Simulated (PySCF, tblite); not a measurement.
# CH₉AsOSi₂: geometry, infrared bands and NMR shifts

Wanted: the infrared bands and NMR shifts of CH₉AsOSi₂ (`CO[SiH2][SiH2][AsH2]`), by calculation.

The runs use tblite 0.8.0 and PySCF 2.14.0, with density-fitted response routines of our own; the level of theory stands in each step. All values are computed, except where a source is named. Atoms are numbered from 0 throughout.

## (1) Starting geometry

14 atoms, charge 0, multiplicity 1; geometry from: force field or distance geometry start.

Bonds of the start (Å): C0–O1 1.39, O1–Si2 1.74, Si2–Si3 2.24, Si3–As4 2.23, C0–H5 1.11, C0–H6 1.11, C0–H7 1.11, Si2–H8 1.46, Si2–H9 1.47, Si3–H10 1.49, Si3–H11 1.47, As4–H12 1.52, As4–H13 1.52.

## (2) Relaxing the molecule with GFN2-xTB

Job settings and geometry (Å):

```
{"job": {"kind": "relax", "xc": "GFN2-xTB", "basis": "xTB"}, "charge": 0, "multiplicity": 1}
C     -2.419000     0.839100    -0.156600
O     -1.057200     1.042100     0.041800
Si    -0.488600    -0.250900     1.058700
Si     1.337300    -1.199100     0.183400
As     2.955500     0.338600     0.134000
H     -2.891500     0.245500     0.659400
H     -2.634800     0.334600    -1.124500
H     -2.866000     1.858900    -0.211600
H     -1.506900    -1.268100     1.291800
H     -0.108800     0.350100     2.348200
H      1.704400    -2.403600     0.978300
H      0.959100    -1.635900    -1.170400
H      2.818300     1.556700    -0.764800
H      4.197500     0.191600     0.990100
```

Run with:

```sh
$ OMP_NUM_THREADS=1 python probes_run.py task.json out
```

The driver reads the jobs from task.json and runs them one after another.

The program printed:

```text
step      E/eV     max force
  0    -450.52461    2.946
  1    -450.72746    1.855
  2    -450.86269    1.701
  3    -450.92508    1.050
  4    -451.04201    0.744
  5    -451.08508    0.610
  6    -451.14441    0.693
  7    -451.18179    0.527
  8    -451.22724    0.741
  9    -451.27563    1.222
 10    -451.41975    2.354
 11    -451.50632    2.010
 12    -451.76708    1.702
 13    -452.34616    1.469
 14    -452.51385    1.046
 15    -452.61180    0.698
 16    -452.69423    1.015
 17    -452.75480    0.798
 18    -452.81662    0.492
 19    -452.84028    0.453
 20    -452.86370    0.458
 21    -452.89515    0.424
 22    -452.93583    0.439
 23    -452.96546    0.394
 24    -452.98259    0.411
 25    -453.00120    0.354
 26    -453.02008    0.347
 27    -453.03527    0.276
 28    -453.04470    0.261
 29    -453.05165    0.236
 30    -453.05906    0.241
 31    -453.06707    0.219
 32    -453.07406    0.233
 33    -453.07956    0.211
 34    -453.08514    0.227
 35    -453.09083    0.197
 36    -453.09528    0.175
 37    -453.09913    0.172
 38    -453.10290    0.159
 39    -453.10709    0.185
 40    -453.11170    0.196
 41    -453.11584    0.134
 42    -453.11929    0.141
 43    -453.12201    0.127
 44    -453.12416    0.126
 45    -453.12594    0.104
 46    -453.12723    0.079
 47    -453.12816    0.085
 48    -453.12904    0.079
 49    -453.12998    0.072
 50    -453.13085    0.074
 51    -453.13150    0.057
 52    -453.13196    0.054
 53    -453.13232    0.049
 54    -453.13276    0.058
 55    -453.13321    0.061
 56    -453.13378    0.076
 57    -453.13429    0.073
 58    -453.13464    0.049
 59    -453.13488    0.052
 60    -453.13513    0.064
 61    -453.13545    0.067
 62    -453.13588    0.065
 63    -453.13641    0.065
 64    -453.13697    0.064
 65    -453.13750    0.054
 66    -453.13799    0.056
 67    -453.13848    0.063
 68    -453.13898    0.064
 69    -453.13955    0.058
 70    -453.14027    0.068
 71    -453.14126    0.084
 72    -453.14261    0.119
 73    -453.14414    0.124
 74    -453.14535    0.079
 75    -453.14593    0.046
 76    -453.14618    0.038
 77    -453.14636    0.061
 78    -453.14669    0.058
 79    -453.14709    0.040
 80    -453.14752    0.047
 81    -453.14774    0.049
 82    -453.14803    0.043
 83    -453.14831    0.046
 84    -453.14865    0.041
 85    -453.14895    0.045
 86    -453.14930    0.059
 87    -453.14982    0.070
 88    -453.15070    0.106
 89    -453.15203    0.126
 90    -453.15349    0.097
 91    -453.15443    0.053
 92    -453.15476    0.034
 93    -453.15494    0.055
 94    -453.15513    0.102
 95    -453.15562    0.078
 96    -453.15680    0.076
 97    -453.15780    0.079
 98    -453.15925    0.087
 99    -453.16024    0.080
100    -453.16130    0.088
101    -453.16219    0.063
102    -453.16207    0.143
103    -453.16321    0.043
104    -453.16343    0.038
105    -453.16372    0.042
106    -453.16387    0.037
107    -453.16431    0.030
108    -453.16451    0.021
109    -453.16458    0.015
110    -453.16460    0.010
111    -453.16463    0.011
112    -453.16465    0.012
113    -453.16469    0.014
114    -453.16473    0.017
115    -453.16480    0.023
116    -453.16490    0.028
117    -453.16503    0.023
118    -453.16514    0.022
119    -453.16520    0.020
120    -453.16524    0.013
121    -453.16526    0.009
```

Relaxation path: (not every step is listed)

```
step  energy from step 0 (eV)  largest force (eV/Å)
   0                   0.0000                2.9461
   1                  -0.2029                1.8555
   2                  -0.3381                1.7010
   3                  -0.4005                1.0500
   4                  -0.5174                0.7440
   5                  -0.5605                0.6103
   6                  -0.6198                0.6933
   7                  -0.6572                0.5274
   8                  -0.7026                0.7411
  18                  -2.2920                0.4924
  28                  -2.5201                0.2611
  38                  -2.5783                0.1588
  48                  -2.6044                0.0791
  58                  -2.6100                0.0488
  68                  -2.6144                0.0637
  78                  -2.6221                0.0581
  88                  -2.6261                0.1055
  98                  -2.6346                0.0875
 108                  -2.6399                0.0212
 116                  -2.6403                0.0282
 117                  -2.6404                0.0230
 118                  -2.6405                0.0217
 119                  -2.6406                0.0203
 120                  -2.6406                0.0129
 121                  -2.6406                0.0095
```

Close pairs (by a distance rule), those that changed most:

```
   bond  before (Å)  after (Å)  change (Å)
 O1–Si2       1.740      1.626      -0.115
Si3–As4       2.233      2.338      +0.105
Si2–Si3       2.236      2.300      +0.065
  C0–H7       1.115      1.093      -0.022
  C0–H6       1.113      1.091      -0.022
  C0–H5       1.114      1.092      -0.022
As4–H12       1.520      1.501      -0.019
As4–H13       1.516      1.502      -0.014
```

The final coordinates are the input of the step that follows.

## (3) Infrared spectrum with GFN2-xTB

Job settings and geometry (Å):

```
{"job": {"kind": "ir", "xc": "GFN2-xTB", "basis": "xTB"}, "charge": 0, "multiplicity": 1}
C     -2.405926     0.870013    -0.295068
O     -1.174039     0.240570    -0.132318
Si    -0.550806    -0.402098     1.224598
Si     1.478497    -1.115294     0.408896
As     3.117410     0.538880     0.614832
H     -3.223740     0.211835     0.006996
H     -2.521692     1.126593    -1.348656
H     -2.455297     1.782360     0.304172
H     -1.470239    -1.408742     1.777994
H     -0.486127     0.633200     2.276802
H      1.932974    -2.251042     1.238697
H      1.406665    -1.678675    -0.951238
H      2.414504     1.452995    -0.346012
H      3.937139    -0.001068    -0.521837
```

The program printed:

```text
mode    cm-1     km/mol
  1     -19.8      0.08
  2      67.2      0.03
  3      74.9      0.77
  4      93.3      0.33
  5     110.6      1.57
  6     120.8      1.32
  7     243.7      6.31
  8     329.8     19.85
  9     360.3     27.51
 10     426.0     29.22
 11     480.3     13.17
 12     543.0      6.25
 13     598.3    206.33
 14     606.4     84.89
 15     633.6    235.37
 16     688.2    273.59
 17     744.8    198.32
 18     764.7     74.06
 19     818.1    236.69
 20     858.2    191.27
 21    1008.8    157.68
 22    1127.8    141.59
 23    1133.2      5.02
 24    1151.6     59.11
 25    1419.3      0.28
 26    1486.0      5.20
 27    1491.7      1.54
 28    1905.9    694.23
 29    1915.4    528.54
 30    2106.7    256.28
 31    2118.1    452.65
 32    2146.9    354.40
 33    2175.3    282.20
 34    2950.8     37.34
 35    2964.1     43.53
 36    2992.8     28.18
```

The strongest bands and the atoms that carry them (share of the mass-weighted mode):

| cm⁻¹ | km/mol | atoms |
| --- | --- | --- |
| 688 | 273.6 | H12 38 %, H10 36 % |
| 818 | 236.7 | H10 47 %, H11 43 % |
| 1906 | 694.2 | H13 97 % |
| 1915 | 528.5 | H12 97 % |
| 2107 | 256.3 | H9 81 % |
| 2118 | 452.6 | H10 91 % |
| 2147 | 354.4 | H11 91 % |
| 2175 | 282.2 | H8 84 %, H9 12 % |

## (4) Nuclear shieldings: PBE0/pcSseg-1

The job, as its differences from that of step 3:

```diff
@@ -1,2 +1,2 @@
-{"job": {"kind": "ir", "xc": "GFN2-xTB", "basis": "xTB"}, "charge": 0, "multiplicity": 1}
+{"job": {"kind": "nmr", "xc": "PBE0", "basis": "pcSseg-1"}, "charge": 0, "multiplicity": 1}
 C     -2.405926     0.870013    -0.295068
```

Method: GIAO PBE0/pcSseg-1 NMR shielding, non-relativistic, gas phase.

The program printed:

```text
coarse grid: 52768 points
cycle   1  E = -2932.6137506641  dE = -5.534e-01  |g| = 9.181e-01  |ddm| = 3.331e+00
cycle   2  E = -2932.4808030422  dE =  1.329e-01  |g| = 1.149e+00  |ddm| = 1.561e+00
cycle   3  E = -2932.6915338115  dE = -2.107e-01  |g| = 2.412e-01  |ddm| = 1.254e+00
cycle   4  E = -2932.7011868963  dE = -9.653e-03  |g| = 4.337e-02  |ddm| = 1.836e-01
cycle   5  E = -2932.7013169496  dE = -1.301e-04  |g| = 9.108e-03  |ddm| = 3.278e-02
cycle   6  E = -2932.7013281436  dE = -1.119e-05  |g| = 2.118e-03  |ddm| = 1.231e-02
cycle   7  E = -2932.7013295600  dE = -1.416e-06  |g| = 4.309e-04  |ddm| = 3.861e-03
final grid: 107696 points
cycle   8  E = -2932.7013548037  dE = -3.199e-08  |g| = 4.479e-04  |ddm| = 1.662e-03
cycle   9  E = -2932.7013547852  dE =  1.855e-08  |g| = 5.630e-04  |ddm| = 1.350e-03
cycle  10  E = -2932.7013548669  dE = -8.174e-08  |g| = 8.077e-05  |ddm| = 7.026e-04
cycle  11  E = -2932.7013548681  dE = -1.216e-09  |g| = 1.377e-05  |ddm| = 6.892e-05
cycle  12  E = -2932.7013548682  dE = -2.683e-11  |g| = 2.775e-06  |ddm| = 1.264e-05
converged SCF energy = -2932.7013548682

GIAO shielding tensors (ppm)
atom      isotropic    diamagn.    paramagn.     s11        s22        s33       span
  0 C      130.494     240.430    -109.936    102.429    102.983    186.070     83.641
  1 O      349.608     401.448     -51.840    296.211    365.953    386.659     90.448
  2 Si     368.200     880.913    -512.713    300.621    337.656    466.323    165.703
  3 Si     447.066     880.948    -433.883    422.256    437.990    480.951     58.695
  4 As    2014.221    2878.605    -864.384   1877.318   1972.016   2193.328    316.011
  5 H       28.177      27.598       0.579     24.154     25.566     34.811     10.658
  6 H       27.735      28.227      -0.491     23.248     25.437     34.521     11.273
  7 H       28.131      28.126       0.004     24.009     25.770     34.613     10.604
  8 H       26.372      29.557      -3.185     23.113     24.787     31.216      8.103
  9 H       26.511      29.950      -3.439     23.627     25.510     30.396      6.768
 10 H       28.033      29.006      -0.972     23.857     26.157     34.086     10.228
 11 H       27.470      29.973      -2.502     23.260     25.340     33.811     10.551
 12 H       29.836      30.693      -0.856     21.982     25.395     42.132     20.150
 13 H       29.654      29.046       0.609     21.959     23.925     43.079     21.120
```

Wall time 40 s (1 thread of Arm Neoverse N1, shared host); peak memory 0.73 GiB.

Shifts follow as δ = σ(reference) − σ, with reference shieldings (ppm) from runs at the same level and on the same kind of geometry: 1H TMS 31.72, 13C TMS 186.9, 29Si TMS 349.2, 17O H2O 336.1, 75As AsH3 1989. The references are single molecules in the gas phase, so shifts against H2O, NH3, PH3, H3PO4 or CFCl3 are not on the usual liquid scales and can be off by tens of ppm. Shifts against hydride references such as AlH4− lie on their own scale. Atoms listed in one row are averaged.

```
     atoms                              environment  σ (ppm)  δ (ppm)
        C0                methyl carbon bonded to O    130.5     56.4
    H8, H9    hydrogen on a silicon bonded to O, Si    26.44     5.28
  H10, H11   hydrogen on a silicon bonded to As, Si    27.75     3.97
H5, H6, H7  hydrogen on a methyl carbon bonded to O    28.01     3.70
  H12, H13      hydrogen on an arsenic bonded to Si    29.75     1.97
        O1                   oxygen bonded to C, Si    349.6    -13.5
       Si2             silicon bonded to O, Si, 2 H    368.2    -19.0
       Si3            silicon bonded to As, Si, 2 H    447.1    -97.9
       As4                arsenic bonded to Si, 2 H     2014      -26
```

Charges from the same density, by scheme (e):

```csv
atoms,Mulliken,IAO,Hirshfeld,ESP fit
C0,0.00,-0.20,-0.03,-0.17
O1,-0.65,-0.64,-0.23,-0.32
Si2,0.61,0.73,0.31,0.45
Si3,0.20,0.23,0.17,0.15
As4,-0.33,-0.03,0.04,-0.21
```

Mayer bond orders: C0–O1 0.90, O1–Si2 0.95, Si2–Si3 0.90, Si3–As4 0.95.

## (5) Results

| quantity | value |
| --- | --- |
| strongest single infrared mode (GFN2-xTB) | 1906 cm⁻¹, 694 km/mol |
| zero-point energy (GFN2-xTB) | 55.3 kcal/mol |
| 13C shifts against TMS (PBE0/pcSseg-1) | 56.4 ppm |
| 1H shifts against TMS (PBE0/pcSseg-1, means over atoms taken as alike) | 5.28, 3.97, 3.70, 1.97 ppm |
| 17O shifts against H2O (PBE0/pcSseg-1) | -13.5 ppm |
| 29Si shifts against TMS (PBE0/pcSseg-1) | -19.0, -97.9 ppm |
| 75As shifts against AsH3 (PBE0/pcSseg-1) | -26 ppm |

In words: Over 121 steps the energy fell by 2.641 eV; of the close pairs, O1–Si2 changed most, 1.740 to 1.626 Å. The lowest mode is slightly imaginary (20i cm⁻¹), a soft motion within the noise of the Hessian, so the minimum is not strictly shown. The strongest single mode, at 1906 cm⁻¹, moves mainly H13. Unscaled tight-binding wavenumbers are off by several per cent, some by more. Its intensities can rank the bands wrongly. At PBE0/pcSseg-1: The largest span, 316 ppm, is at As4, where the paramagnetic term is -864 ppm. Spin-orbit coupling is left out, which matters for shieldings and couplings at and beside the heavy atoms.
